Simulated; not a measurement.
**Hf3C2: a trial structure relaxed**

The task: take a trial cell of Hf3C2 to zero force and stress.

Program: an electronic-structure code. Level of theory: DFT PBE, scalar-relativistic, plane waves, PAW. These are calculated values, not measurements.

1 further run of the same task is left out (it didn't finish).

## Step 1: The system as given

Symmetry: P6mm, No. 183, hexagonal system. The conventional cell has a = 4.102 Å, b = 4.102 Å, c = 5.693 Å, α = 90.00°, β = 90.00°, γ = 120.00°. Hf (site symmetry 3m) is surrounded by 3 Hf at 2.37 Å and 3 C at 2.40 Å. Hf (site symmetry 6mm) is surrounded by 2 C at 1.50 to 1.75 Å. C (site symmetry 6mm) has 7 Hf at 1.75 to 2.40 Å as nearest neighbours. C (site symmetry 6mm) has 1 Hf at 1.50 Å as nearest neighbours.

Structure file:

```xyz
5
Lattice="4.1023 0.0000 0.0000 -2.0512 3.5527 0.0000 0.0000 0.0000 5.6929" Properties=species:S:1:pos:R:3 pbc="T T T"
Hf    0.0000    2.3685    3.6955
Hf    2.0512    1.1842    3.6955
Hf    0.0000    0.0000    1.5603
C     0.0000    0.0000    3.3121
C     0.0000    0.0000    0.0590
```

The cell is invented: random cell by space group and Wyckoff sites (P6mm, No. 183). Its size is a rough estimate.

## Step 2: A first look at the guess

input.yaml reads:

```yaml
crystal:
  lattice:
    - [4.10232479, 0.0, 0.0]
    - [-2.0511624, 3.55271749, 0.0]
    - [0.0, 0.0, 5.69285289]
  atoms:
    - { symbol: Hf, position: [0.33333333, 0.66666667, 0.64914764] }
    - { symbol: Hf, position: [0.66666667, 0.33333333, 0.64914764] }
    - { symbol: Hf, position: [0.0, 0.0, 0.27407574] }
    - { symbol: C, position: [0.0, 0.0, 0.58180845] }
    - { symbol: C, position: [0.0, 0.0, 0.01036549] }
basis:
  ecutwfc: 420
kpoints:
  mp_grid: { grid: [6, 6, 4] }
hamiltonian:
  xc: pbe
scf:
  occupations: { method: gaussian, width: 0.1 }
  lower_state_search: "off"
output:
  forces: true
  stress: true
  eigenvalues: true
```

The run is started by

```console
$ dft run input.yaml --threads 1 --pin off --max-ram 2560MiB --backend cpu --events-out ev --progress --plain --runs-dir out
```

Standard output, shortened:

```text
[...]
SCF converged after 9 iterations
Free energy (F): -47650.801882 eV
[...]
E sigma→0 (E₀):  -47650.798159 eV
Entropy (-TS):   -0.007447 eV (-1.489 meV/atom)
Fermi energy:    16.716672 eV
[...]
--- Forces (eV/Å), atoms counted from 1 ---
  atom   1  Hf     0.00000000     0.00000000     1.39197357
  atom   2  Hf    -0.00000000    -0.00000000     1.39197357
  atom   3  Hf     0.00000000     0.00000000    11.75732246
  atom   4  C     -0.00000000     0.00000000     7.35563870
  atom   5  C      0.00000000    -0.00000000   -21.89658896
[...]
--- Stress (GPa, compression-positive) ---
       19.720333       0.000000       0.000000
        0.000000      19.720333      -0.000000
        0.000000       0.000000      84.929319
  P = ⅓ Tr σ = 41.4567 GPa (414.567 kbar)
--- Band table (eV; the first three rows and the last of 21) ---
[...]
```

It took 9 s on 1 thread of Intel Xeon at 2.70GHz, shared host; peak memory 0.38 GiB.

The probe gives pressure 41.5 GPa, largest force 21.90 eV/Å, gap on this mesh none (metal). A cheap, loose relaxation comes first.

## Step 3: A loose first relaxation

Edit input.yaml of step 2 so:

```diff
@@ -24 +24,6 @@
   eigenvalues: true
+relax:
+  adjacent_minimum: "off"
+  f_tol: 0.04
+  max_steps: 70
+  cell: { stress_tol: 0.4 }
```

The run is started by

```console
$ dft run input.yaml --threads 1 --pin off --max-ram 2560MiB --backend cpu --events-out ev --progress --plain --runs-dir out
```

Standard output:

```text
Warning: RAYON_NUM_THREADS=1 ignored (pool sized by the plan → 1); use --threads N
Engine: dft, x86_64-unknown-linux-gnu
Pseudopotentials: kind: paw
Pseudopotential: Hf, paw, valence charge 26, recommended cutoff 420 eV (normal), Hf.paw
Pseudopotential: C, paw, valence charge 4, recommended cutoff 420 eV (normal), C.paw
Functional definition: PBE
  parameter kappa = 0.804
  parameter beta = 0.06672455060314922
  exchange = pbe_x(kappa = kappa, mu = beta*pi^2/3)
  correlation = pbe_c(beta = beta)
Crystal: 5 atoms, lattice volume = 82.970 Å³
Basis set: ecut = 420 eV, 1639 PW (Γ), exchange–correlation on 60×60×80 points (8 copies of the dense FFT grid, shifted against one another)
Bands: 52, of which v1, the nominal top of the filled ones, is band 43 counted from 1 (42 counted from 0)
Symmetry: 12 space group operations
Space group: P6mm (ITA 183), of the structure as read, at distance tolerance 4.4e-5 Å
k-points: 21 of 144 (time reversal used)
Non-local potential: Hf, projectors of the file, l = 0: 3, l = 1: 2, l = 2: 2, l = 3: 3
Non-local potential: C, projectors of the file, l = 0: 2, l = 1: 2, l = 2: 1
PAW form: soft (Blöchl's): semilocal exchange-correlation on the pseudo side does not see the compensation charge
PAW one-centre angular grid: Hf, 590 points (default); XC on 64 Gauss nodes
PAW one-centre angular grid: C, 110 points (default); XC on 64 Gauss nodes
Initial density: superposition of atomic densities (neutral atoms: chi_scale 0, normalization atom), corrected by the library's trained network
Initial wavefunctions: pseudopotential atomic-orbital guess
Functional: x = pbe(κ = 0.804, μ = 0.2195149727645171), c = pbe(β = 0.06672455060314922)
SCF iter   1: F=—  HF=-47651.052832 eV  |F-HF|=—  |Δ(HF+E_count)|=         —  Δρ=2.68e-2  dr2=1.24e0  ethr=1.77e-3  ⟨swp⟩=6.4  Hψ=4081  notcnv=0
preconditioner: auto → LDOS  [metal: Δε(μ)=0.020 eV  Ē_g=17.122 eV  σ=0.100 eV  W_gap=0.11  n_scr=22 (ndim 8)  ℏωp=36.5 eV  f_vac=0.066  D(μ)=1.24/eV (n_scr^D=2)  β→1.0]
SCF iter   2: F=—  HF=-47650.998644 eV  |F-HF|=—  |Δ(HF+E_count)|=   5.42e-2  Δρ=2.10e-2  dr2=1.22e0  ethr=1.44e-3  ⟨swp⟩=3.0  Hψ=2248  notcnv=0  defer=44
SCF iter   3: F=—  HF=-47650.813580 eV  |F-HF|=—  |Δ(HF+E_count)|=   1.85e-1  Δρ=5.70e-3  dr2=9.29e-2  ethr=1.42e-3  ⟨swp⟩=3.0  Hψ=1496  notcnv=0  defer=44
SCF iter   4: F=—  HF=-47650.802053 eV  |F-HF|=—  |Δ(HF+E_count)|=   1.15e-2  Δρ=1.60e-3  dr2=2.77e-3  ethr=1.08e-4  ⟨swp⟩=2.0  Hψ=1603  notcnv=0  defer=50
SCF iter   5: F=—  HF=-47650.801782 eV  |F-HF|=—  |Δ(HF+E_count)|=   2.71e-4  Δρ=5.02e-4  dr2=1.61e-4  ethr=3.22e-6  ⟨swp⟩=3.1  Hψ=2050  notcnv=0  defer=50
SCF iter   6: F=—  HF=-47650.801852 eV  |F-HF|=—  |Δ(HF+E_count)|=   6.97e-5  Δρ=1.92e-4  dr2=2.23e-5  ethr=1.87e-7  ⟨swp⟩=2.9  Hψ=2161  notcnv=0  defer=50
SCF iter   7: F=—  HF=-47650.801880 eV  |F-HF|=—  |Δ(HF+E_count)|=   2.88e-5  Δρ=7.06e-5  dr2=3.14e-6  ethr=2.59e-8  ⟨swp⟩=2.6  Hψ=2032  notcnv=0  defer=50
SCF iter   8: F=—  HF=-47650.801882 eV  |F-HF|=—  |Δ(HF+E_count)|=   1.40e-6  Δρ=2.50e-5  dr2=3.55e-7  ethr=3.65e-9  ⟨swp⟩=2.4  Hψ=1922  notcnv=0  defer=50
SCF iter   9: F=-47650.801882 eV  HF=-47650.801882 eV  |F-HF|=3.57e-8  |Δ(HF+E_count)|=   2.30e-7  Δρ=6.40e-6  dr2=4.07e-8  ethr=1.16e-10  ⟨swp⟩=15.2  Hψ=7405  notcnv=0
SCF 1 converged in 9 iterations: F = -47650.801882 eV  dr2 = 4.07e-8
relax step   1: F+E_penalty+E_count = -47650.80188192 eV  Δ(F+E_penalty+E_count) = +0.000e0 eV  max|allowed force component| = 2.190e1 eV/Å  Δτ_max = 0.0000 Å  P = +41.457 GPa  Ω = 82.970 Å³  (9 SCF iters, dr2 threshold 1.00e-7 eV, accepted)
Crystal: 5 atoms, lattice volume = 88.459 Å³
Basis set: ecut = 420 eV, 1693 PW (Γ), exchange–correlation on 60×60×80 points (8 copies of the dense FFT grid, shifted against one another)
Initial density: handed on by an earlier stage of this run
Initial wavefunctions: those handed on with the density
iter 1 solved again at ethr=2.03e-3 eV; its pass at ethr=3.10e-3 eV (dr2=1.75e0 eV) is discarded
SCF iter   1: F=—  HF=-47655.270042 eV  |F-HF|=—  |Δ(HF+E_count)|=         —  Δρ=3.18e-2  dr2=1.76e0  ethr=2.03e-3  ⟨swp⟩=1.0  Hψ=5201  notcnv=0
preconditioner: auto → LDOS  [metal: Δε(μ)=0.041 eV  Ē_g=16.705 eV  σ=0.100 eV  W_gap=0.23  n_scr=22 (ndim 8)  ℏωp=35.3 eV  f_vac=0.096  D(μ)=2.10/eV (n_scr^D=20)  β→1.0]
SCF iter   2: F=—  HF=-47655.185155 eV  |F-HF|=—  |Δ(HF+E_count)|=   8.49e-2  Δρ=2.46e-2  dr2=1.49e0  ethr=2.03e-3  ⟨swp⟩=3.4  Hψ=2349  notcnv=0  defer=4
SCF iter   3: F=—  HF=-47654.943443 eV  |F-HF|=—  |Δ(HF+E_count)|=   2.42e-1  Δρ=3.75e-3  dr2=2.45e-2  ethr=1.73e-3  ⟨swp⟩=3.0  Hψ=1653  notcnv=0  defer=51
SCF iter   4: F=—  HF=-47654.940093 eV  |F-HF|=—  |Δ(HF+E_count)|=   3.35e-3  Δρ=1.08e-3  dr2=9.01e-4  ethr=2.85e-5  ⟨swp⟩=2.0  Hψ=1929  notcnv=0  defer=51
SCF iter   5: F=—  HF=-47654.939608 eV  |F-HF|=—  |Δ(HF+E_count)|=   4.84e-4  Δρ=4.71e-4  dr2=1.35e-4  ethr=1.05e-6  ⟨swp⟩=2.0  Hψ=1946  notcnv=0  defer=51
SCF iter   6: F=—  HF=-47654.939565 eV  |F-HF|=—  |Δ(HF+E_count)|=   4.29e-5  Δρ=1.68e-4  dr2=1.84e-5  ethr=1.57e-7  ⟨swp⟩=2.0  Hψ=1991  notcnv=0  defer=51
SCF iter   7: F=—  HF=-47654.939573 eV  |F-HF|=—  |Δ(HF+E_count)|=   7.85e-6  Δρ=5.32e-5  dr2=1.58e-6  ethr=2.14e-8  ⟨swp⟩=2.0  Hψ=1743  notcnv=0  defer=51
SCF iter   8: F=-47654.939574 eV  HF=-47654.939574 eV  |F-HF|=3.51e-8  |Δ(HF+E_count)|=   9.76e-7  Δρ=1.47e-5  dr2=1.61e-7  ethr=5.81e-10  ⟨swp⟩=11.0  Hψ=5589  notcnv=0
SCF 2 converged in 8 iterations: F = -47654.939574 eV  dr2 = 1.61e-7
relax step   2: F+E_penalty+E_count = -47654.93957421 eV  Δ(F+E_penalty+E_count) = -4.138e0 eV  max|allowed force component| = 1.287e1 eV/Å  Δτ_max = 0.1940 Å  P = +19.124 GPa  Ω = 88.459 Å³  energy of the carried Pulay correction = -9.237e-3 eV  (8 SCF iters, dr2 threshold 5.00e-7 eV, accepted)
Crystal: 5 atoms, lattice volume = 90.187 Å³
Basis set: ecut = 420 eV, 1753 PW (Γ), exchange–correlation on 60×60×80 points (8 copies of the dense FFT grid, shifted against one another)
iter 1 solved again at ethr=5.25e-4 eV; its pass at ethr=3.10e-3 eV (dr2=4.51e-1 eV) is discarded
SCF iter   1: F=—  HF=-47658.241416 eV  |F-HF|=—  |Δ(HF+E_count)|=         —  Δρ=2.09e-2  dr2=4.53e-1  ethr=5.25e-4  ⟨swp⟩=1.1  Hψ=5827  notcnv=0
preconditioner: auto → LDOS  [metal: Δε(μ)=0.048 eV  Ē_g=16.747 eV  σ=0.100 eV  W_gap=0.27  n_scr=22 (ndim 8)  ℏωp=35.0 eV  f_vac=0.085  D(μ)=5.88/eV (n_scr^D=60)  β→1.0]
SCF iter   2: F=—  HF=-47658.139341 eV  |F-HF|=—  |Δ(HF+E_count)|=   1.02e-1  Δρ=8.16e-3  dr2=5.35e-2  ethr=5.25e-4  ⟨swp⟩=2.5  Hψ=2171  notcnv=0
SCF iter   3: F=—  HF=-47658.128214 eV  |F-HF|=—  |Δ(HF+E_count)|=   1.11e-2  Δρ=2.68e-3  dr2=7.22e-3  ethr=6.23e-5  ⟨swp⟩=2.0  Hψ=2197  notcnv=0  defer=11
SCF iter   4: F=—  HF=-47658.126352 eV  |F-HF|=—  |Δ(HF+E_count)|=   1.86e-3  Δρ=1.32e-3  dr2=2.66e-3  ethr=8.39e-6  ⟨swp⟩=2.1  Hψ=1948  notcnv=0  defer=11
SCF iter   5: F=—  HF=-47658.125337 eV  |F-HF|=—  |Δ(HF+E_count)|=   1.01e-3  Δρ=4.38e-4  dr2=1.54e-4  ethr=3.09e-6  ⟨swp⟩=2.0  Hψ=1958  notcnv=0  defer=11
SCF iter   6: F=—  HF=-47658.125391 eV  |F-HF|=—  |Δ(HF+E_count)|=   5.41e-5  Δρ=1.49e-4  dr2=1.34e-5  ethr=1.79e-7  ⟨swp⟩=2.0  Hψ=1640  notcnv=0  defer=11
SCF iter   7: F=—  HF=-47658.125399 eV  |F-HF|=—  |Δ(HF+E_count)|=   7.48e-6  Δρ=5.10e-5  dr2=1.78e-6  ethr=1.56e-8  ⟨swp⟩=2.0  Hψ=1876  notcnv=0  defer=11
SCF iter   8: F=-47658.125399 eV  HF=-47658.125399 eV  |F-HF|=5.77e-8  |Δ(HF+E_count)|=   5.89e-7  Δρ=1.95e-5  dr2=1.75e-7  ethr=5.81e-10  ⟨swp⟩=8.7  Hψ=5779  notcnv=0
the search or the solves at the SCF's close seem to have found levels that the self-consistency loop had missed (the run counts 1). By its estimate they hold under 1e-12 electrons; where the run keeps them, the occupations were computed again with them
SCF 3 converged in 8 iterations: F = -47658.125399 eV  dr2 = 1.75e-7
relax step   3: F+E_penalty+E_count = -47658.12539927 eV  Δ(F+E_penalty+E_count) = -3.186e0 eV  max|allowed force component| = 9.813e0 eV/Å  Δτ_max = 0.1977 Å  P = +8.094 GPa  Ω = 90.187 Å³  energy of the carried Pulay correction = -1.202e-2 eV  (8 SCF iters, dr2 threshold 5.00e-7 eV, accepted)
[... 12 lines left out ...]
relax step   4: F+E_penalty+E_count = -47660.48780694 eV  Δ(F+E_penalty+E_count) = -2.362e0 eV  max|allowed force component| = 4.767e0 eV/Å  Δτ_max = 0.1945 Å  P = +3.039 GPa  Ω = 90.408 Å³  energy of the carried Pulay correction = -1.238e-2 eV  (8 SCF iters, dr2 threshold 5.00e-7 eV, accepted)
[... 13 lines left out ...]
relax step   5: F+E_penalty+E_count = -47658.74964865 eV  Δ(F+E_penalty+E_count) = +1.738e0 eV  max|allowed force component| = 2.284e1 eV/Å  Δτ_max = 0.1949 Å  P = +17.826 GPa  Ω = 90.541 Å³  energy of the carried Pulay correction = -1.259e-2 eV  (8 SCF iters, dr2 threshold 5.00e-7 eV, rejected (line search))
[... 16 lines left out ...]
relax step   6: F+E_penalty+E_count = -47660.81612021 eV  Δ(F+E_penalty+E_count) = -3.283e-1 eV  max|allowed force component| = 3.154e0 eV/Å  Δτ_max = 0.0975 Å  P = -0.127 GPa  Ω = 92.702 Å³  energy of the carried Pulay correction = -1.598e-2 eV  (11 SCF iters, accepted)
[... 14 lines left out ...]
relax step   7: F+E_penalty+E_count = -47660.98359473 eV  Δ(F+E_penalty+E_count) = -1.675e-1 eV  max|allowed force component| = 3.856e-1 eV/Å  Δτ_max = 0.0948 Å  P = +1.402 GPa  Ω = 93.234 Å³  energy of the carried Pulay correction = -1.681e-2 eV  (9 SCF iters, dr2 threshold 5.00e-7 eV, accepted)
[... 13 lines left out ...]
relax step   8: F+E_penalty+E_count = -47660.98927514 eV  Δ(F+E_penalty+E_count) = -5.680e-3 eV  max|allowed force component| = 1.184e-2 eV/Å  Δτ_max = 0.0299 Å  P = -0.796 GPa  Ω = 94.418 Å³  energy of the carried Pulay correction = -1.862e-2 eV  (9 SCF iters, dr2 threshold 5.00e-7 eV, accepted)
[... 12 lines left out ...]
relax step   9: F+E_penalty+E_count = -47660.99282057 eV  Δ(F+E_penalty+E_count) = -3.545e-3 eV  max|allowed force component| = 1.523e-2 eV/Å  Δτ_max = 0.0296 Å  P = -0.055 GPa  Ω = 93.801 Å³  energy of the carried Pulay correction = -1.768e-2 eV  (8 SCF iters, dr2 threshold 5.00e-7 eV, accepted)
Initial wavefunctions: pseudopotential atomic-orbital guess (no wavefunctions were taken with the density)
iter 1 solved again at ethr=1.33e-7 eV; its pass at ethr=3.10e-3 eV (dr2=1.14e-4 eV) is discarded
SCF iter   1: F=—  HF=-47661.013451 eV  |F-HF|=—  |Δ(HF+E_count)|=         —  Δρ=5.64e-4  dr2=6.91e-5  ethr=1.33e-7  ⟨swp⟩=3.9  Hψ=6391  notcnv=0
preconditioner: auto → Kerker (q_TF=auto, 2.689 Å⁻¹)  [metal: Δε(μ)=0.012 eV  Ē_g=16.875 eV  σ=0.100 eV  W_gap=0.07  n_scr=22 (ndim 8)  ℏωp=34.3 eV  f_vac=0.000  D(μ)=4.58/eV (n_scr^D=40)]
SCF iter   2: F=—  HF=-47661.013494 eV  |F-HF|=—  |Δ(HF+E_count)|=   4.27e-5  Δρ=3.00e-4  dr2=1.35e-5  ethr=8.04e-8  ⟨swp⟩=2.0  Hψ=1696  notcnv=0
SCF iter   3: F=—  HF=-47661.013524 eV  |F-HF|=—  |Δ(HF+E_count)|=   2.95e-5  Δρ=6.13e-5  dr2=9.00e-7  ethr=1.57e-8  ⟨swp⟩=2.0  Hψ=1750  notcnv=0
SCF iter   4: F=—  HF=-47661.013543 eV  |F-HF|=—  |Δ(HF+E_count)|=   1.91e-5  Δρ=2.39e-5  dr2=2.47e-7  ethr=1.05e-9  ⟨swp⟩=2.8  Hψ=2076  notcnv=0
SCF iter   5: F=—  HF=-47661.013543 eV  |F-HF|=—  |Δ(HF+E_count)|=   7.64e-8  Δρ=7.75e-6  dr2=3.37e-8  ethr=2.87e-10  ⟨swp⟩=2.0  Hψ=1892  notcnv=0
SCF iter   6: F=—  HF=-47661.013543 eV  |F-HF|=—  |Δ(HF+E_count)|=   7.42e-9  Δρ=2.01e-6  dr2=6.84e-9  ethr=3.92e-11  ⟨swp⟩=2.0  Hψ=2001  notcnv=0
SCF iter   7: F=-47661.013543 eV  HF=-47661.013543 eV  |F-HF|=1.45e-9  |Δ(HF+E_count)|=   1.49e-9  Δρ=8.84e-7  dr2=1.86e-9  ethr=3.72e-12  ⟨swp⟩=5.2  Hψ=4410  notcnv=0
SCF 10 converged in 7 iterations: F = -47661.013543 eV  dr2 = 1.86e-9
relax step  10: F+E_penalty+E_count = -47661.01354268 eV  Δ(F+E_penalty+E_count) = -2.072e-2 eV  max|allowed force component| = 1.564e-2 eV/Å  Δτ_max = 0.0000 Å  P = +0.092 GPa  Ω = 93.801 Å³  stress off target by 1.28e-1 GPa  SCF on the basis re-selected at this cell (its energy is not comparable with the rows above)  (7 SCF iters)
basis re-selected at this cell: Δ(F+E_penalty+E_count) = -2.072e-2 eV, ΔP = +0.147 GPa vs the last step (what re-selecting the basis moved, of the pressure what is left beyond the Pulay correction that the steps carried, after the strain that the cell walked since its last selection, with what the two solves' SCF thresholds leave and, on support functions, any second-order correction that the steps lacked; it is no measure of the basis error at this ecutwfc). This SCF's stress stands 1.28e-1 GPa from its target on what of the cell is left free (relax.cell.stress_tol is 4.00e-1 GPa) and its largest allowed force component is 1.56e-2 eV/Å (relax.f_tol is 4.00e-2 eV/Å): within both
SCF converged after 7 iterations
Free energy (F): -47661.013543 eV
Harris-Foulkes:  -47661.013543 eV  (|F-HF|=1.45e-9)
Internal energy: -47660.990661 eV  (E = F + TS)
E sigma→0 (E₀):  -47661.002102 eV
Entropy (-TS):   -0.022882 eV (-4.576 meV/atom)
Fermi energy:    15.333015 eV
--- Per-component energies (eV) ---
  E_band       = -226.839321
  E_kinetic    = 1452.010748
  E_local      = -19337.607022  (includes V_loc(G=0)·N_el)
  E_nonlocal   = -3679.126052
  E_hartree    = 8997.172562
  E_xc         = -994.189658
  E_vxc        = -915.410023  (∫ρ·V_xc dr)
  E_paw        = -20979.412544  (= ΣΔE_a)
  E_vpaw       = 4258.948362  (= ΣTr[D̂ρ^β])
  E_aug_tail   = 0.000010  (compensation charges beyond the density's cutoff)
  E_ewald      = -13119.838705
  E_smearing   = -0.022882  (= −TS)
  E_closure    = -0.000000  (closes the sum)
  Σ components = -47661.013543   (vs F -47661.013543, Δ=0.00e0)
--- Forces (eV/Å), atoms counted from 1 ---
  atom   1  Hf    -0.00000000     0.00000000     0.00513210
  atom   2  Hf     0.00000000    -0.00000000     0.00513210
  atom   3  Hf    -0.00000000     0.00000000     0.00998234
  atom   4  C      0.00000000     0.00000000    -0.00457900
  atom   5  C     -0.00000000     0.00000000    -0.01563183
  max |Σ_I F_I| component: 3.57e-5 eV/Å
--- Stress (GPa, compression-positive) ---
        0.127808      -0.000000      -0.000000
        0.000000       0.127808      -0.000000
       -0.000000      -0.000000       0.020814
  P = ⅓ Tr σ = 0.0921 GPa (0.921 kbar)
--- Band table (eV; the first three rows and the last of 21) ---
  k-point 0: bands = ["-47.3863", "-46.9760", "-46.5654", "-16.5348", "-16.5348", "-16.0904", "-16.0904", "-15.9495", "-15.6328", "-15.1323", "-14.8087", "-14.8087", "-0.5519", "2.5274", "2.5307", "2.6613", "2.6613", "2.7196", "2.7415", "2.7415", "3.1113", "3.1131", "3.1990", "3.2163", "3.2163", "3.2294", "3.2294", "3.2657", "3.2657", "3.2937", "3.2937", "3.3102", "3.3562", "3.3578", "8.5015", "8.8343", "9.4366", "9.4366", "12.2539", "13.7639", "13.7639", "14.7454", "14.9209", "14.9209", "16.1066", "16.1066", "17.2881", "17.2881", "18.3053", "18.5688", "19.0423", "19.9484"]
  k-point 1: bands = ["-47.3862", "-46.9760", "-46.5654", "-16.5348", "-16.5348", "-16.0901", "-16.0901", "-15.9382", "-15.6461", "-15.1324", "-14.8091", "-14.8091", "-0.4749", "2.5274", "2.5307", "2.6613", "2.6613", "2.7316", "2.7424", "2.7424", "3.1113", "3.1138", "3.1973", "3.2165", "3.2165", "3.2294", "3.2294", "3.2661", "3.2661", "3.2937", "3.2937", "3.3102", "3.3562", "3.3578", "7.1136", "9.3211", "9.3211", "10.2889", "12.6084", "14.3126", "14.3126", "14.5918", "14.5918", "14.8332", "16.6000", "16.6000", "16.6611", "17.3490", "17.3490", "18.5630", "18.7780", "18.7780"]
  k-point 2: bands = ["-47.3862", "-46.9760", "-46.5654", "-16.5347", "-16.5347", "-16.0898", "-16.0898", "-15.9257", "-15.6606", "-15.1325", "-14.8095", "-14.8095", "-0.3940", "2.5274", "2.5307", "2.6614", "2.6614", "2.7433", "2.7433", "2.7462", "3.1113", "3.1147", "3.1950", "3.2167", "3.2167", "3.2294", "3.2294", "3.2665", "3.2665", "3.2937", "3.2937", "3.3101", "3.3562", "3.3578", "6.4759", "9.2169", "9.2169", "11.0652", "12.7895", "14.3770", "14.3770", "15.0865", "15.0888", "15.0888", "15.8999", "16.9146", "16.9146", "17.5093", "17.5093", "17.6185", "17.6185", "18.8947"]
  k-point 20: bands = ["-47.3860", "-46.7736", "-46.7736", "-16.8117", "-16.1014", "-16.1014", "-15.9130", "-15.6956", "-15.6956", "-15.3978", "-15.3978", "-14.4980", "0.0100", "2.5279", "2.5295", "2.6618", "2.6618", "2.7429", "2.7429", "2.7493", "3.1799", "3.1902", "3.1902", "3.2114", "3.2114", "3.2119", "3.2129", "3.2129", "3.2934", "3.2934", "3.2965", "3.2965", "3.3131", "3.3173", "6.3590", "9.3378", "9.3378", "12.0559", "13.2246", "13.2246", "14.3210", "14.5177", "14.5177", "14.6517", "15.7445", "15.7445", "16.3735", "16.3735", "17.7897", "19.0130", "19.0130", "20.1919"]
--- Relaxed structure (9 steps of the walk, 8 accepted, 1 SCFs on fresh bases) ---
  F+E_penalty+E_count = -47661.01354268 eV   max|allowed force component| = 1.564e-2 eV/Å   (the final SCF, on the basis selected at the relaxed cell)
  cell:  # Å, volume = 93.8007 Å³
    - [4.411556340909956, 3.104353559751293e-9, 6.161073559722191e-43]
    - [-2.205778173143427, 3.8205198599021686, 7.582417277841313e-34]
    - [3.3517294701593493e-34, 8.798289859168292e-34, 5.5653428069079744]
  atoms:
    - { symbol: Hf, position: [0.33333333333333326, 0.6666666666666665, 0.7138403427391281] }
    - { symbol: Hf, position: [0.6666666666666666, 0.33333333333333326, 0.7138403427391281] }
    - { symbol: Hf, position: [-7.175072458406527e-35, -2.593047417279827e-34, 0.2457595364679515] }
    - { symbol: C, position: [2.5108283386901568e-34, 1.359768765863515e-34, 0.622501029533519] }
    - { symbol: C, position: [-8.417386117799732e-35, -2.8415101488556354e-34, -0.13139629147972637] }
```

It took 1.7 min on 1 thread of Intel Xeon at 2.70GHz, shared host; peak memory 0.41 GiB.

Step by step:

```csv
step,E - E(step 1) (eV/cell),largest force component (eV/Å),pressure (GPa),volume (Å³)
1,0.0000,21.8967,41.46,82.97
2,-4.1377,12.8715,19.12,88.46
3,-7.3235,9.8125,8.09,90.19
4,-9.6859,4.7674,3.04,90.41
5,-7.9478,22.8351,17.83,90.54
6,-10.0142,3.1545,-0.13,92.70
7,-10.1817,0.3856,1.40,93.23
8,-10.1874,0.0118,-0.80,94.42
9,-10.1909,0.0152,-0.05,93.80
10,-10.2117,0.0156,0.09,93.80
```

Step 1 is the start. Step 10 repeats the geometry before it on a plane-wave basis chosen anew for that cell, so its energy need not be comparable with the rows above. Step 5 was tried and not accepted.

|  | before | after | change |
| --- | --- | --- | --- |
| a (Å) | 4.102 | 4.412 | +7.5 % |
| b (Å) | 4.102 | 4.412 | +7.5 % |
| c (Å) | 5.693 | 5.565 | -2.2 % |
| volume (Å³/atom) | 16.59 | 18.76 | +13.1 % |
| shortest distance (Å) | 1.501 | 1.370 | -8.8 % |
| space group (0.01 Å) | P6mm | P6mm | same |

The run keeps the 12 symmetry operations of the start, so it could not have lowered the symmetry.

(Continued in part 2 of 2.)
